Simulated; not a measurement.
# Al2BiB4: one candidate structure, part 2 of 2

Aim: relax Al2BiB4 from this start, K2PdBr4 type (P4/mmm, No. 123), and see where it ends.

DFT PBE, scalar-relativistic, plane waves, PAW. Earlier steps stand in the parts before.

## 4. Relaxing cell and atoms (candidate A)

File input.yaml:

```yaml
crystal:
  lattice:
    - [5.2157343752, 0.0, 0.0]
    - [0.0, 5.2157343752, 0.0]
    - [0.0, 0.0, 3.4182005013]
  atoms:
    - { symbol: Al, position: [0.5, 0.0, 0.5] }
    - { symbol: Al, position: [0.0, 0.5, 0.5] }
    - { symbol: B, position: [0.3374534712, 0.3374534712, 0.0] }
    - { symbol: B, position: [0.6625465288, 0.3374534712, 0.0] }
    - { symbol: B, position: [0.6625465288, 0.6625465288, 0.0] }
    - { symbol: B, position: [0.3374534712, 0.6625465288, 0.0] }
    - { symbol: Bi, position: [0.0, 0.0, 0.0] }
basis:
  ecutwfc: 420
kpoints:
  mp_grid: { grid: [8, 8, 12] }
hamiltonian:
  xc: pbe
scf:
  occupations: { method: gaussian, width: 0.1 }
output:
  forces: true
  stress: true
  eigenvalues: true
relax:
  adjacent_minimum: "off"
  f_tol: 0.01
  max_steps: 80
  cell: { stress_tol: 0.05 }
```

Launch:

```console
$ dft run input.yaml --threads 1 --pin off --max-ram 2560MiB --backend cpu --events-out ev --progress --plain --runs-dir out
```

Output:

```text
Warning: RAYON_NUM_THREADS=1 ignored (pool sized by the plan → 1); use --threads N
Engine: dft, aarch64-unknown-linux-gnu
Pseudopotentials: kind: paw
Pseudopotential: Al, paw, valence charge 3, recommended cutoff 420 eV (normal), Al.paw
Pseudopotential: B, paw, valence charge 3, recommended cutoff 420 eV (normal), B.paw
Pseudopotential: Bi, paw, valence charge 15, recommended cutoff 420 eV (normal), Bi.paw
Functional definition: PBE
  parameter kappa = 0.804
  parameter beta = 0.06672455060314922
  exchange = pbe_x(kappa = kappa, mu = beta*pi^2/3)
  correlation = pbe_c(beta = beta)
Crystal: 7 atoms, lattice volume = 92.988 Å³
Basis set: ecut = 420 eV, 1843 PW (Γ), exchange–correlation on 72×72×48 points (8 copies of the dense FFT grid, shifted against one another)
Bands: 24, of which v1, the nominal top of the filled ones, is band 17 counted from 1 (16 counted from 0)
Symmetry: 16 space group operations
Space group: P4/mmm (ITA 123), of the structure as read, at distance tolerance 4.5e-5 Å
k-points: 105 of 768
Non-local potential: Al, projectors of the file, l = 0: 2, l = 1: 2, l = 2: 1
Non-local potential: B, projectors of the file, l = 0: 2, l = 1: 2, l = 2: 1
Non-local potential: Bi, projectors of the file, l = 0: 2, l = 1: 2, l = 2: 2, l = 3: 2
PAW form: soft (Blöchl's): semilocal exchange-correlation on the pseudo side does not see the compensation charge
PAW one-centre angular grid: Al, 110 points (default); XC on 64 Gauss nodes
PAW one-centre angular grid: B, 110 points (default); XC on 64 Gauss nodes
PAW one-centre angular grid: Bi, 590 points (default); XC on 64 Gauss nodes
Initial density: superposition of atomic densities (neutral atoms: chi_scale 0, normalization atom), corrected by the library's trained network
Initial wavefunctions: pseudopotential atomic-orbital guess
Functional: x = pbe(κ = 0.804, μ = 0.2195149727645171), c = pbe(β = 0.06672455060314922)
SCF iter   1: F=—  HF=-14089.624733 eV  |F-HF|=—  |Δ(HF+E_count)|=         —  Δρ=4.36e-3  dr2=2.45e-2  ethr=1.77e-3  ⟨swp⟩=6.1  Hψ=12802  notcnv=0  defer=1
preconditioner: auto → Kerker (q_TF=auto, 2.296 Å⁻¹)  [metal: Δε(μ)=0.009 eV  Ē_g=8.610 eV  σ=0.100 eV  W_gap=0.05  n_scr=18 (ndim 8)  ℏωp=18.5 eV  f_vac=0.000  D(μ)=2.92/eV (n_scr^D=18)]
SCF iter   2: F=—  HF=-14089.621585 eV  |F-HF|=—  |Δ(HF+E_count)|=   3.15e-3  Δρ=2.51e-3  dr2=7.68e-3  ethr=7.44e-5  ⟨swp⟩=1.1  Hψ=3374  notcnv=0  defer=4
SCF iter   3: F=—  HF=-14089.620691 eV  |F-HF|=—  |Δ(HF+E_count)|=   8.94e-4  Δρ=6.14e-4  dr2=4.82e-4  ethr=2.33e-5  ⟨swp⟩=2.5  Hψ=3398  notcnv=0  defer=4
SCF iter   4: F=—  HF=-14089.620560 eV  |F-HF|=—  |Δ(HF+E_count)|=   1.31e-4  Δρ=1.64e-4  dr2=4.38e-5  ethr=1.46e-6  ⟨swp⟩=2.6  Hψ=4157  notcnv=0  defer=4
SCF iter   5: F=—  HF=-14089.620649 eV  |F-HF|=—  |Δ(HF+E_count)|=   8.90e-5  Δρ=4.79e-5  dr2=4.16e-6  ethr=1.33e-7  ⟨swp⟩=2.5  Hψ=3958  notcnv=0  defer=4
SCF iter   6: F=—  HF=-14089.620649 eV  |F-HF|=—  |Δ(HF+E_count)|=   1.49e-7  Δρ=1.47e-5  dr2=3.14e-7  ethr=1.26e-8  ⟨swp⟩=2.6  Hψ=3505  notcnv=0  defer=4
SCF iter   7: F=-14089.620649 eV  HF=-14089.620649 eV  |F-HF|=1.89e-9  |Δ(HF+E_count)|=   1.66e-8  Δρ=3.15e-6  dr2=9.37e-9  ethr=3.03e-10  ⟨swp⟩=9.6  Hψ=12288  notcnv=0
SCF 1 converged in 7 iterations: F = -14089.620649 eV  dr2 = 9.37e-9
relax step   1: F+E_penalty+E_count = -14089.62064859 eV  Δ(F+E_penalty+E_count) = +0.000e0 eV  max|allowed force component| = 6.140e-3 eV/Å  Δτ_max = 0.0000 Å  P = -0.683 GPa  Ω = 92.988 Å³  (7 SCF iters, dr2 threshold 1.00e-7 eV, accepted)
Crystal: 7 atoms, lattice volume = 93.216 Å³
Basis set: ecut = 420 eV, 1835 PW (Γ), exchange–correlation on 72×72×48 points (8 copies of the dense FFT grid, shifted against one another)
Initial density: handed on by an earlier stage of this run
Initial wavefunctions: those handed on with the density
iter 1 solved again at ethr=1.51e-5 eV; its pass at ethr=3.10e-3 eV (dr2=5.00e-3 eV) is discarded
SCF iter   1: F=—  HF=-14089.644712 eV  |F-HF|=—  |Δ(HF+E_count)|=         —  Δρ=2.31e-3  dr2=5.13e-3  ethr=1.51e-5  ⟨swp⟩=2.1  Hψ=16597  notcnv=0
preconditioner: auto → Kerker (q_TF=auto, 2.295 Å⁻¹)  [metal: Δε(μ)=0.008 eV  Ē_g=8.655 eV  σ=0.100 eV  W_gap=0.04  n_scr=18 (ndim 8)  ℏωp=18.4 eV  f_vac=0.000  D(μ)=2.47/eV (n_scr^D=18)]
SCF iter   2: F=—  HF=-14089.644417 eV  |F-HF|=—  |Δ(HF+E_count)|=   2.95e-4  Δρ=1.32e-3  dr2=1.35e-3  ethr=1.51e-5  ⟨swp⟩=1.0  Hψ=2536  notcnv=0
SCF iter   3: F=—  HF=-14089.644552 eV  |F-HF|=—  |Δ(HF+E_count)|=   1.35e-4  Δρ=2.41e-4  dr2=4.52e-5  ethr=4.10e-6  ⟨swp⟩=2.3  Hψ=3499  notcnv=0
SCF iter   4: F=—  HF=-14089.644642 eV  |F-HF|=—  |Δ(HF+E_count)|=   8.95e-5  Δρ=3.82e-5  dr2=1.90e-6  ethr=1.37e-7  ⟨swp⟩=2.5  Hψ=3797  notcnv=0
SCF iter   5: F=-14089.644643 eV  HF=-14089.644642 eV  |F-HF|=5.63e-9  |Δ(HF+E_count)|=   5.10e-7  Δρ=1.13e-5  dr2=2.45e-7  ethr=2.12e-9  ⟨swp⟩=6.6  Hψ=11602  notcnv=0
the search or the solves at the SCF's close seem to have found levels that the self-consistency loop had missed (the run counts 1). By its estimate they hold under 1e-12 electrons; where the run keeps them, the occupations were computed again with them
SCF 2 converged in 5 iterations: F = -14089.644643 eV  dr2 = 2.45e-7
relax step   2: F+E_penalty+E_count = -14089.64464250 eV  Δ(F+E_penalty+E_count) = -2.399e-2 eV  max|allowed force component| = 1.150e-1 eV/Å  Δτ_max = 0.0162 Å  P = -0.414 GPa  Ω = 93.216 Å³  energy of the carried Pulay correction = -1.213e-4 eV  (5 SCF iters, dr2 threshold 7.00e-7 eV, accepted)
Crystal: 7 atoms, lattice volume = 92.921 Å³
Basis set: ecut = 420 eV, 1827 PW (Γ), exchange–correlation on 72×72×48 points (8 copies of the dense FFT grid, shifted against one another)
iter 1 solved again at ethr=2.21e-6 eV; its pass at ethr=3.10e-3 eV (dr2=7.31e-4 eV) is discarded
SCF iter   1: F=—  HF=-14089.649995 eV  |F-HF|=—  |Δ(HF+E_count)|=         —  Δρ=7.66e-4  dr2=7.29e-4  ethr=2.21e-6  ⟨swp⟩=2.0  Hψ=14783  notcnv=0
preconditioner: auto → Kerker (q_TF=auto, 2.296 Å⁻¹)  [metal: Δε(μ)=0.004 eV  Ē_g=8.659 eV  σ=0.100 eV  W_gap=0.02  n_scr=18 (ndim 8)  ℏωp=18.5 eV  f_vac=0.000  D(μ)=2.75/eV (n_scr^D=18)]
SCF iter   2: F=—  HF=-14089.649915 eV  |F-HF|=—  |Δ(HF+E_count)|=   7.96e-5  Δρ=4.30e-4  dr2=1.94e-4  ethr=2.21e-6  ⟨swp⟩=1.0  Hψ=2524  notcnv=0
SCF iter   3: F=—  HF=-14089.649983 eV  |F-HF|=—  |Δ(HF+E_count)|=   6.77e-5  Δρ=6.23e-5  dr2=2.44e-6  ethr=5.89e-7  ⟨swp⟩=2.2  Hψ=3305  notcnv=0
SCF iter   4: F=-14089.649984 eV  HF=-14089.649984 eV  |F-HF|=3.11e-8  |Δ(HF+E_count)|=   1.06e-6  Δρ=1.11e-5  dr2=1.41e-7  ethr=2.12e-9  ⟨swp⟩=6.9  Hψ=11978  notcnv=0
SCF 3 converged in 4 iterations: F = -14089.649984 eV  dr2 = 1.41e-7
relax step   3: F+E_penalty+E_count = -14089.64998400 eV  Δ(F+E_penalty+E_count) = -5.341e-3 eV  max|allowed force component| = 2.939e-2 eV/Å  Δτ_max = 0.0063 Å  P = -0.188 GPa  Ω = 92.921 Å³  energy of the carried Pulay correction = +1.132e-4 eV  (4 SCF iters, dr2 threshold 7.00e-7 eV, accepted)
Crystal: 7 atoms, lattice volume = 92.835 Å³
iter 1 solved again at ethr=6.16e-7 eV; its pass at ethr=3.10e-3 eV (dr2=2.03e-4 eV) is discarded
SCF iter   1: F=—  HF=-14089.650233 eV  |F-HF|=—  |Δ(HF+E_count)|=         —  Δρ=2.92e-4  dr2=2.21e-4  ethr=6.16e-7  ⟨swp⟩=2.0  Hψ=12103  notcnv=0
preconditioner: auto → Kerker (q_TF=auto, 2.296 Å⁻¹)  [metal: Δε(μ)=0.009 eV  Ē_g=8.666 eV  σ=0.100 eV  W_gap=0.05  n_scr=18 (ndim 8)  ℏωp=18.5 eV  f_vac=0.000  D(μ)=2.73/eV (n_scr^D=18)]
SCF iter   2: F=—  HF=-14089.650190 eV  |F-HF|=—  |Δ(HF+E_count)|=   4.37e-5  Δρ=1.30e-4  dr2=4.46e-5  ethr=6.16e-7  ⟨swp⟩=1.2  Hψ=2572  notcnv=0
SCF iter   3: F=—  HF=-14089.650266 eV  |F-HF|=—  |Δ(HF+E_count)|=   7.63e-5  Δρ=1.90e-5  dr2=2.47e-7  ethr=1.35e-7  ⟨swp⟩=2.0  Hψ=3234  notcnv=0
SCF iter   4: F=-14089.650266 eV  HF=-14089.650266 eV  |F-HF|=1.20e-8  |Δ(HF+E_count)|=   1.39e-8  Δρ=3.80e-6  dr2=2.51e-8  ethr=6.44e-10  ⟨swp⟩=6.1  Hψ=10939  notcnv=0
SCF 4 converged in 4 iterations: F = -14089.650266 eV  dr2 = 2.51e-8
relax step   4: F+E_penalty+E_count = -14089.65026592 eV  Δ(F+E_penalty+E_count) = -2.819e-4 eV  max|allowed force component| = 8.979e-3 eV/Å  Δτ_max = 0.0004 Å  P = -0.044 GPa  Ω = 92.835 Å³  energy of the carried Pulay correction = +1.897e-4 eV  (4 SCF iters, dr2 threshold 2.13e-7 eV, accepted)
Crystal: 7 atoms, lattice volume = 92.819 Å³
iter 1 solved again at ethr=8.86e-8 eV; its pass at ethr=3.10e-3 eV (dr2=2.92e-5 eV) is discarded
SCF iter   1: F=—  HF=-14089.650214 eV  |F-HF|=—  |Δ(HF+E_count)|=         —  Δρ=1.15e-4  dr2=3.14e-5  ethr=8.86e-8  ⟨swp⟩=2.0  Hψ=12184  notcnv=0
preconditioner: auto → Kerker (q_TF=auto, 2.296 Å⁻¹)  [metal: Δε(μ)=0.006 eV  Ē_g=8.667 eV  σ=0.100 eV  W_gap=0.03  n_scr=18 (ndim 8)  ℏωp=18.5 eV  f_vac=0.000  D(μ)=2.72/eV (n_scr^D=18)]
SCF iter   2: F=—  HF=-14089.650294 eV  |F-HF|=—  |Δ(HF+E_count)|=   8.02e-5  Δρ=5.24e-5  dr2=6.48e-6  ethr=8.86e-8  ⟨swp⟩=1.2  Hψ=2560  notcnv=0
SCF iter   3: F=—  HF=-14089.650301 eV  |F-HF|=—  |Δ(HF+E_count)|=   7.14e-6  Δρ=7.36e-6  dr2=4.05e-8  ethr=1.96e-8  ⟨swp⟩=2.0  Hψ=3243  notcnv=0
SCF iter   4: F=-14089.650301 eV  HF=-14089.650301 eV  |F-HF|=1.89e-9  |Δ(HF+E_count)|=  2.69e-10  Δρ=1.45e-6  dr2=3.53e-9  ethr=4.63e-11  ⟨swp⟩=5.1  Hψ=9063  notcnv=0
SCF 5 converged in 4 iterations: F = -14089.650301 eV  dr2 = 3.53e-9
relax step   5: F+E_penalty+E_count = -14089.65030089 eV  Δ(F+E_penalty+E_count) = -3.497e-5 eV  max|allowed force component| = 2.435e-4 eV/Å  Δτ_max = 0.0003 Å  P = +0.001 GPa  Ω = 92.819 Å³  energy of the carried Pulay correction = +2.045e-4 eV  (4 SCF iters, dr2 threshold 1.53e-8 eV, accepted)
Initial wavefunctions: pseudopotential atomic-orbital guess (no wavefunctions were taken with the density)
iter 1 solved again at ethr=4.76e-7 eV; its pass at ethr=3.10e-3 eV (dr2=1.57e-4 eV) is discarded
SCF iter   1: F=—  HF=-14089.650351 eV  |F-HF|=—  |Δ(HF+E_count)|=         —  Δρ=1.11e-4  dr2=4.90e-7  ethr=4.76e-7  ⟨swp⟩=3.2  Hψ=18956  notcnv=0
preconditioner: auto → Kerker (q_TF=auto, 2.296 Å⁻¹)  [metal: Δε(μ)=0.006 eV  Ē_g=8.667 eV  σ=0.100 eV  W_gap=0.04  n_scr=18 (ndim 8)  ℏωp=18.5 eV  f_vac=0.000  D(μ)=2.72/eV (n_scr^D=18)]
SCF iter   2: F=—  HF=-14089.650462 eV  |F-HF|=—  |Δ(HF+E_count)|=   1.12e-4  Δρ=5.75e-5  dr2=1.39e-7  ethr=1.48e-9  ⟨swp⟩=2.2  Hψ=4421  notcnv=0
SCF iter   3: F=—  HF=-14089.650474 eV  |F-HF|=—  |Δ(HF+E_count)|=   1.18e-5  Δρ=1.87e-6  dr2=1.39e-9  ethr=4.22e-10  ⟨swp⟩=2.0  Hψ=3721  notcnv=0
SCF iter   4: F=—  HF=-14089.650474 eV  |F-HF|=—  |Δ(HF+E_count)|=  2.75e-10  Δρ=9.81e-7  dr2=1.78e-10  ethr=4.23e-12  ⟨swp⟩=2.0  Hψ=4161  notcnv=0
SCF iter   5: F=-14089.650474 eV  HF=-14089.650474 eV  |F-HF|=1.09e-11  |Δ(HF+E_count)|=   2.26e-9  Δρ=9.84e-8  dr2=5.53e-12  ethr=1.00e-12  ⟨swp⟩=6.3  Hψ=10982  notcnv=0
SCF 6 converged in 5 iterations: F = -14089.650474 eV  dr2 = 5.53e-12
relax step   6: F+E_penalty+E_count = -14089.65047397 eV  Δ(F+E_penalty+E_count) = -1.731e-4 eV  max|allowed force component| = 4.760e-4 eV/Å  Δτ_max = 0.0000 Å  P = +0.001 GPa  Ω = 92.819 Å³  stress off target by 4.41e-2 GPa  SCF on the basis re-selected at this cell (its energy is not comparable with the rows above)  (5 SCF iters)
basis re-selected at this cell: Δ(F+E_penalty+E_count) = -1.731e-4 eV, ΔP = +0.000 GPa vs the last step (what re-selecting the basis moved, of the pressure what is left beyond the Pulay correction that the steps carried, after the strain that the cell walked since its last selection, with what the two solves' SCF thresholds leave and, on support functions, any second-order correction that the steps lacked; it is no measure of the basis error at this ecutwfc). This SCF's stress stands 4.41e-2 GPa from its target on what of the cell is left free (relax.cell.stress_tol is 5.00e-2 GPa) and its largest allowed force component is 4.76e-4 eV/Å (relax.f_tol is 1.00e-2 eV/Å): within both
SCF converged after 5 iterations
Free energy (F): -14089.650474 eV
Harris-Foulkes:  -14089.650474 eV  (|F-HF|=1.09e-11)
Internal energy: -14089.636884 eV  (E = F + TS)
E sigma→0 (E₀):  -14089.643679 eV
Entropy (-TS):   -0.013590 eV (-1.941 meV/atom)
Fermi energy:    10.181115 eV
--- Per-component energies (eV) ---
  E_band       = -32.304959
  E_kinetic    = 533.123673
  E_local      = -1792.098707  (includes V_loc(G=0)·N_el)
  E_nonlocal   = 629.641567
  E_hartree    = 626.005541
  E_xc         = -355.550827
  E_vxc        = -350.245759  (∫ρ·V_xc dr)
  E_paw        = -11912.689495  (= ΣΔE_a)
  E_vpaw       = -304.736269  (= ΣTr[D̂ρ^β])
  E_aug_tail   = -0.000462  (compensation charges beyond the density's cutoff)
  E_ewald      = -1818.068174
  E_smearing   = -0.013590  (= −TS)
  E_closure    = 0.000000  (closes the sum)
  Σ components = -14089.650474   (vs F -14089.650474, Δ=0.00e0)
--- Forces (eV/Å), atoms counted from 1 ---
  atom   1  Al     0.00000000     0.00000000     0.00000000
  atom   2  Al    -0.00000000     0.00000000     0.00000000
  atom   3  B     -0.00047597    -0.00047597     0.00000000
  atom   4  B      0.00047597    -0.00047597     0.00000000
  atom   5  B      0.00047597     0.00047597     0.00000000
  atom   6  B     -0.00047597     0.00047597     0.00000000
  atom   7  Bi     0.00000000    -0.00000000     0.00000000
  max |Σ_I F_I| component: 5.55e-17 eV/Å
--- Stress (GPa, compression-positive) ---
       -0.021078       0.000000       0.000000
        0.000000      -0.021078       0.000000
        0.000000       0.000000       0.044108
  P = ⅓ Tr σ = 0.0007 GPa (0.007 kbar)
--- Band table (eV; the first three rows and the last of 105) ---
  k-point 0: bands = ["-13.1916", "-13.1587", "-13.1216", "-13.0672", "-13.0672", "-4.2107", "-0.8480", "1.8665", "1.8665", "2.9589", "6.0298", "6.0298", "6.4395", "6.9692", "7.7983", "11.3670", "11.5930", "11.5930", "12.4804", "12.6295", "14.5140", "14.6833", "14.6833", "15.6220"]
  k-point 1: bands = ["-13.1818", "-13.1583", "-13.1210", "-13.0708", "-13.0708", "-4.1435", "-0.8068", "1.9261", "1.9261", "3.0254", "5.9068", "6.0826", "6.0826", "7.1038", "7.8535", "11.0673", "11.0673", "11.1259", "11.9637", "12.8732", "14.7483", "14.8067", "14.8067", "15.4530"]
  k-point 2: bands = ["-13.1572", "-13.1553", "-13.1196", "-13.0806", "-13.0806", "-3.9472", "-0.6891", "2.0993", "2.0993", "3.2205", "4.8625", "6.2335", "6.2335", "7.2776", "8.0158", "10.0315", "10.0315", "10.1949", "10.9220", "13.9106", "14.5729", "14.5729", "14.5951", "15.0937"]
  k-point 104: bands = ["-13.1559", "-13.1227", "-13.1227", "-13.1075", "-13.0427", "-1.6667", "-0.9857", "1.4181", "1.4181", "4.1847", "4.3486", "4.7798", "4.7798", "7.0888", "8.0528", "8.7005", "8.7005", "11.3172", "13.3407", "13.3407", "13.7129", "14.2204", "14.2204", "14.2701"]
--- Relaxed structure (5 steps of the walk, 5 accepted, 1 SCFs on fresh bases) ---
  F+E_penalty+E_count = -14089.65047397 eV   max|allowed force component| = 4.760e-4 eV/Å   (the final SCF, on the basis selected at the relaxed cell)
  cell:  # Å, volume = 92.8193 Å³
    - [5.148164011207494, -1.8707980800583735e-33, 0.0]
    - [-1.8707980800583735e-33, 5.148164011207494, 0.0]
    - [0.0, 0.0, 3.502140161595049]
  atoms:
    - { symbol: Al, position: [0.5, 4.602867418531316e-20, 0.5] }
    - { symbol: Al, position: [6.830061330723879e-20, 0.5, 0.5] }
    - { symbol: B, position: [0.3362080531146333, 0.3362080531146333, 0.0] }
    - { symbol: B, position: [0.6637919468853668, 0.3362080531146333, 0.0] }
    - { symbol: B, position: [0.6637919468853668, 0.6637919468853668, 0.0] }
    - { symbol: B, position: [0.3362080531146333, 0.6637919468853668, 0.0] }
    - { symbol: Bi, position: [6.830061330724032e-20, 4.602867418531331e-20, 0.0] }
```

It took 82 s on 1 thread of Arm Neoverse V1, shared host; peak memory 0.48 GiB.

The steps of the relaxation:

```csv
step,energy from step 1 (eV/cell),largest force component (eV/Å),pressure (GPa),volume (Å³)
1,0.0000,0.0061,-0.68,92.99
2,-0.0240,0.1150,-0.41,93.22
3,-0.0293,0.0294,-0.19,92.92
4,-0.0296,0.0090,-0.04,92.84
5,-0.0297,0.0002,0.00,92.82
6,-0.0298,0.0005,0.00,92.82
```

Step 1 is the start. Step 6 repeats the geometry before it on a plane-wave basis chosen anew for that cell, so its energy need not be comparable with the rows above.

|  | before | after | change |
| --- | --- | --- | --- |
| a (Å) | 5.216 | 5.148 | -1.3 % |
| b (Å) | 5.216 | 5.148 | -1.3 % |
| c (Å) | 3.418 | 3.502 | +2.5 % |
| volume (Å³/atom) | 13.28 | 13.26 | -0.2 % |
| shortest distance (Å) | 1.696 | 1.686 | -0.5 % |
| space group (0.01 Å) | P4/mmm | P4/mmm | same |

Forces and stress were held to the start's 16 operations: a distortion of lower symmetry was not tested.

## 5. Results

This closing draws on all 2 parts.

Formation energies count from the elements, computed with the same settings in runs not shown here.

Rows marked E are candidates relaxed earlier by the same steps.

```
candidate                           start  space group at the end  atoms  volume (Å³/atom)  energy above the lowest (meV/atom)  gap on the mesh (eV)  formation energy (eV/atom)
        A  K2PdBr4 type (P4/mmm, No. 123)                  P4/mmm      7             13.26                                 0.0                  0.00                      +0.796
       E1   K2NiF4 type (I4/mmm, No. 139)                  I4/mmm      7             17.76                              1101.6                  0.00                      +1.898
```

**Reading.** The lowest is A, in P4/mmm; E1 follows 1102 meV/atom higher. Other structures, not tried here, may lie lower. The lowest formation energy here, +0.80 eV/atom, is positive, so the elements lie lower than the structures tried; another structure of the compound can lie lower. Spin-orbit coupling is left out for Bi.
